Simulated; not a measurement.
# K3N3H6 ((KNH2)3 ring): CASCI(8,6)/6-31G (density fitting with def2-universal-jkfit, accuracy low, paw set gaussian, start density atoms)

Aim: the energy difference between two shapes of K3N3H6 ((KNH2)3 ring) at CASCI(8,6)/6-31G (density fitting with def2-universal-jkfit, accuracy low, paw set gaussian, start density atoms), from 2 runs. 

The results are computed with an electronic-structure code.

4 further runs of the same task are left out: 2 that didn't finish, 2 set aside as unsound or not needed.

## 1. The structure to begin with

K3N3H6: 12 atoms, total charge 0, spin state singlet. The shape comes from GFN2-xTB, which is rough for such elements, and wasn't checked as a minimum.

Bond lengths: K1–N2 2.816 Å, N2–K3 2.619 Å, K3–N4 2.809 Å, N4–K5 2.625 Å, K1–N6 2.621 Å, K5–N6 2.815 Å, N2–H7 1.020 Å, N2–H8 1.021 Å, N4–H9 1.021 Å, N4–H10 1.021 Å, N6–H11 1.021 Å, N6–H12 1.020 Å. Some angles: K1–N2–K3 100.2°, N2–K1–N6 139.8°, N2–K3–N4 139.8°, K3–N4–K5 100.3°, N4–K5–N6 139.6°, K1–N6–K5 100.2°, K1–N2–H7 109.1°, K1–N2–H8 108.0°, K3–N2–H7 118.8°, K3–N2–H8 117.7°.

## 2. Energy and gradient at CASCI(8,6)/6-31G (density fitting with def2-universal-jkfit, accuracy low, paw set gaussian, start density atoms)

The input, molecule.yaml:

```yaml
crystal:
  periodic: [false, false, false]
  atoms:
    - symbol: K
      position_ang: [-2.216170, -0.733660, -0.589710]
    - symbol: "N"
      position_ang: [-2.196020, 0.697880, 1.834780]
    - symbol: K
      position_ang: [0.345910, 1.306790, 1.994130]
    - symbol: N
      position_ang: [2.745440, 0.882280, 0.597530]
    - symbol: K
      position_ang: [1.860170, -0.505550, -1.447380]
    - symbol: "N"
      position_ang: [-0.551650, -1.571220, -2.432340]
    - symbol: H
      position_ang: [-2.879470, 1.453580, 1.781980]
    - symbol: H
      position_ang: [-2.585940, 0.095400, 2.560320]
    - symbol: H
      position_ang: [3.409620, 0.427290, 1.225600]
    - symbol: H
      position_ang: [3.193320, 1.780880, 0.412670]
    - symbol: H
      position_ang: [-0.436620, -2.579170, -2.545080]
    - symbol: H
      position_ang: [-0.688590, -1.254510, -3.392520]
basis:
  gaussian:
    orbitals: 6-31G
    fitting:
      mean_field: def2-universal-jkfit
output:
  forces: true
  orbitals: {seedname: orbitals}
magnetization:
  spin_polarized: false
correlation:
  active_space:
    window: {electrons: 8, orbitals: 6}
    shells: [{species: N, l: p, shell: 2}, {species: K, l: s, shell: 4}]
    fixed_orbitals: true
  frozen_orbitals: {H: 0, K: 5, "N": 1}
accuracy: low
```

Command:

```console
dft run molecule.yaml --threads 1 --pin off --max-ram 3480MiB --events-out events.jsonl --progress --plain --runs-dir runs
```

The log of the run:

```text
Warning: RAYON_NUM_THREADS=1 ignored (pool sized by the plan → 1); use --threads N
Functional definition: HF
  name "HF"
  exchange = exact_x
  correlation = 0
819 factors; integrals over basis functions are off by at most 4.6e-2 eV
mean field evaluation 1: about -53437.1586 eV, gradient 6.9e1 eV
mean field evaluation 2: about -53442.6966 eV, gradient 4.8e1 eV
mean field evaluation 4: about -53447.7992 eV, gradient 3.5e-1 eV
mean field evaluation 8: about -53436.7830 eV, gradient 1.4e1 eV
mean field -53447.80100832 eV, -1964.1704588352 hartree, gradient 1.8e-6 eV, S^2 0.000000; 0 other end points of the search recorded, 0 dependent functions left out
reference -53447.80100832 eV, -1964.1704588352 hartree; 42, 42 occupied and 84, 84 virtual orbitals, 819 factors
state -53447.82293392 eV, -1964.1712645860 hartree
the calculation of the forces begins
mean field evaluation 16: about -53447.8010 eV, gradient 1.8e-6 eV
WARN: the forces may be off by about 1e-2 eV/Å, or by more, for example where a softer rotation was missed. That figure corresponds to an error of 1.2e-3 in a multiplier of the orbital response. It comes from the response's residual, the orbitals' remaining gradient or displacement along a soft rotation, a rotation too soft to be solved for, an inconclusive stability test, or natural occupations that are equal or nearly so
Total energy: -53447.82293392 eV, -1964.1712645860 hartree
Atom 0 at    -2.216170    -0.733660    -0.589710 Å, force    -0.119142     0.085683     0.182769 eV/Å
Atom 1 at    -2.196020     0.697880     1.834780 Å, force    -0.419525    -0.113298    -0.017770 eV/Å
Atom 2 at     0.345910     1.306790     1.994130 Å, force     0.232194     0.036927    -0.008669 eV/Å
Atom 3 at     2.745440     0.882280     0.597530 Å, force     0.185236     0.214974     0.324374 eV/Å
Atom 4 at     1.860170    -0.505550    -1.447380 Å, force    -0.109796    -0.117028    -0.155684 eV/Å
Atom 5 at    -0.551650    -1.571220    -2.432340 Å, force     0.268403    -0.164959    -0.308073 eV/Å
Atom 6 at    -2.879470     1.453580     1.781980 Å, force     0.237617     0.043275    -0.182573 eV/Å
Atom 7 at    -2.585940     0.095400     2.560320 Å, force     0.259972    -0.091932    -0.094984 eV/Å
Atom 8 at     3.409620     0.427290     1.225600 Å, force    -0.244676    -0.157664    -0.088756 eV/Å
Atom 9 at     3.193320     1.780880     0.412670 Å, force    -0.267529    -0.062095    -0.145923 eV/Å
Atom 10 at    -0.436620    -2.579170    -2.545080 Å, force    -0.000663     0.103254     0.286271 eV/Å
Atom 11 at    -0.688590    -1.254510    -3.392520 Å, force    -0.022089     0.222865     0.209019 eV/Å
Dipole moment:    -0.001768     0.016860    -0.021375 e Å
```

It took 13 s on 1 thread of Intel Xeon at 2.70GHz, shared host; peak memory 0.24 GiB.

## 3. The distorted shape at the same level

The input, molecule.yaml:

```yaml
crystal:
  periodic: [false, false, false]
  atoms:
    - symbol: K
      position_ang: [-2.090425, -0.648174, -0.483491]
    - symbol: "N"
      position_ang: [-2.264178, 0.756525, 1.926328]
    - symbol: K
      position_ang: [0.325384, 1.378822, 2.075284]
    - symbol: N
      position_ang: [2.740989, 0.844919, 0.603040]
    - symbol: K
      position_ang: [1.805008, -0.687811, -1.381816]
    - symbol: "N"
      position_ang: [-0.374464, -1.429076, -2.366763]
    - symbol: H
      position_ang: [-2.790525, 1.433641, 1.895732]
    - symbol: H
      position_ang: [-2.710730, 0.037956, 2.569260]
    - symbol: H
      position_ang: [3.223657, 0.445200, 1.228340]
    - symbol: H
      position_ang: [3.363474, 1.930177, 0.255751]
    - symbol: H
      position_ang: [-0.320782, -2.438036, -2.570631]
    - symbol: H
      position_ang: [-0.691744, -1.325297, -3.489868]
basis:
  gaussian:
    orbitals: 6-31G
    fitting:
      mean_field: def2-universal-jkfit
output:
  forces: true
  orbitals: {seedname: orbitals}
magnetization:
  spin_polarized: false
correlation:
  active_space:
    window: {electrons: 8, orbitals: 6}
    shells: [{species: N, l: p, shell: 2}, {species: K, l: s, shell: 4}]
    fixed_orbitals: true
  frozen_orbitals: {H: 0, K: 5, "N": 1}
accuracy: low
```

Command:

```console
dft run molecule.yaml --threads 1 --pin off --max-ram 3480MiB --events-out events.jsonl --progress --plain --runs-dir runs
```

The log of the run:

```text
Warning: RAYON_NUM_THREADS=1 ignored (pool sized by the plan → 1); use --threads N
Functional definition: HF
  name "HF"
  exchange = exact_x
  correlation = 0
819 factors; integrals over basis functions are off by at most 8.4e-2 eV
mean field evaluation 1: about -53433.0598 eV, gradient 7.1e1 eV
mean field evaluation 2: about -53438.6359 eV, gradient 5.2e1 eV
mean field evaluation 4: about -53444.6839 eV, gradient 1.1e0 eV
mean field evaluation 8: about -53444.6911 eV, gradient 1.3e-6 eV
mean field -53444.69112081 eV, -1964.0561725771 hartree, gradient 1.3e-6 eV, S^2 0.000000; 0 other end points of the search recorded, 0 dependent functions left out
reference -53444.69112081 eV, -1964.0561725771 hartree; 42, 42 occupied and 84, 84 virtual orbitals, 819 factors
state -53444.71176584 eV, -1964.0569312677 hartree
the calculation of the forces begins
Total energy: -53444.71176584 eV, -1964.0569312677 hartree
Atom 0 at    -2.090425    -0.648174    -0.483491 Å, force    -0.171388     0.103987     0.065562 eV/Å
Atom 1 at    -2.264178     0.756525     1.926328 Å, force     6.712092   -10.893270     1.194648 eV/Å
Atom 2 at     0.325384     1.378822     2.075284 Å, force     0.173964     0.040408    -0.086774 eV/Å
Atom 3 at     2.740989     0.844919     0.603040 Å, force    -3.676417     8.029809    -7.809711 eV/Å
Atom 4 at     1.805008    -0.687811    -1.381816 Å, force     0.758356     0.350164     0.131692 eV/Å
Atom 5 at    -0.374464    -1.429076    -2.366763 Å, force    -1.715840    -1.056408    -5.085938 eV/Å
Atom 6 at    -2.790525     1.433641     1.895732 Å, force    -7.352158     9.467875    -0.425244 eV/Å
Atom 7 at    -2.710730     0.037956     2.569260 Å, force     0.909126     1.314675    -1.068008 eV/Å
Atom 8 at     3.223657     0.445200     1.228340 Å, force     5.575442    -3.609499     6.339836 eV/Å
Atom 9 at     3.363474     1.930177     0.255751 Å, force    -2.368123    -4.584395     1.682738 eV/Å
Atom 10 at    -0.320782    -2.438036    -2.570631 Å, force     0.345157    -0.365245     1.492285 eV/Å
Atom 11 at    -0.691744    -1.325297    -3.489868 Å, force     0.809788     1.201899     3.568914 eV/Å
Dipole moment:    -0.184897    -0.271231     0.142345 e Å
```

It took 6 s on 1 thread of Intel Xeon at 2.70GHz, shared host; peak memory 0.24 GiB.

## 4. Summary of results

Level: CASCI(8,6)/6-31G (density fitting with def2-universal-jkfit, accuracy low, paw set gaussian, start density atoms).

| quantity | value |
| --- | --- |
| first shape: total energy | -1964.17126 Eh |
| first shape: dipole moment (correlated density) | 0.13 D |
| first shape: largest force on an atom | 0.441 eV/Å |
| distorted shape: total energy | -1964.05693 Eh |
| distorted shape: dipole moment (correlated density) | 1.72 D |
| distorted shape: largest force on an atom | 12.851 eV/Å |
| energy change with the atoms displaced | 3.111 eV |

What this shows: With the atoms displaced the energy rises by 3.11 eV (300 kJ/mol). The first shape isn't relaxed at this level, so the change isn't measured from a minimum. The largest force (first shape) is 0.44 eV/Å: the shape isn't a stationary point for this species at this level. Mulliken charges (first shape) run from -1.12 on N6 to +0.67 on K3; they depend strongly on the basis. The accuracy setting (first shape) is loose, so the last digits carry no meaning. Mulliken charges (distorted shape) run from -1.12 on N2 to +0.71 on K5. The accuracy setting (distorted shape) is loose, so the last digits carry no meaning.
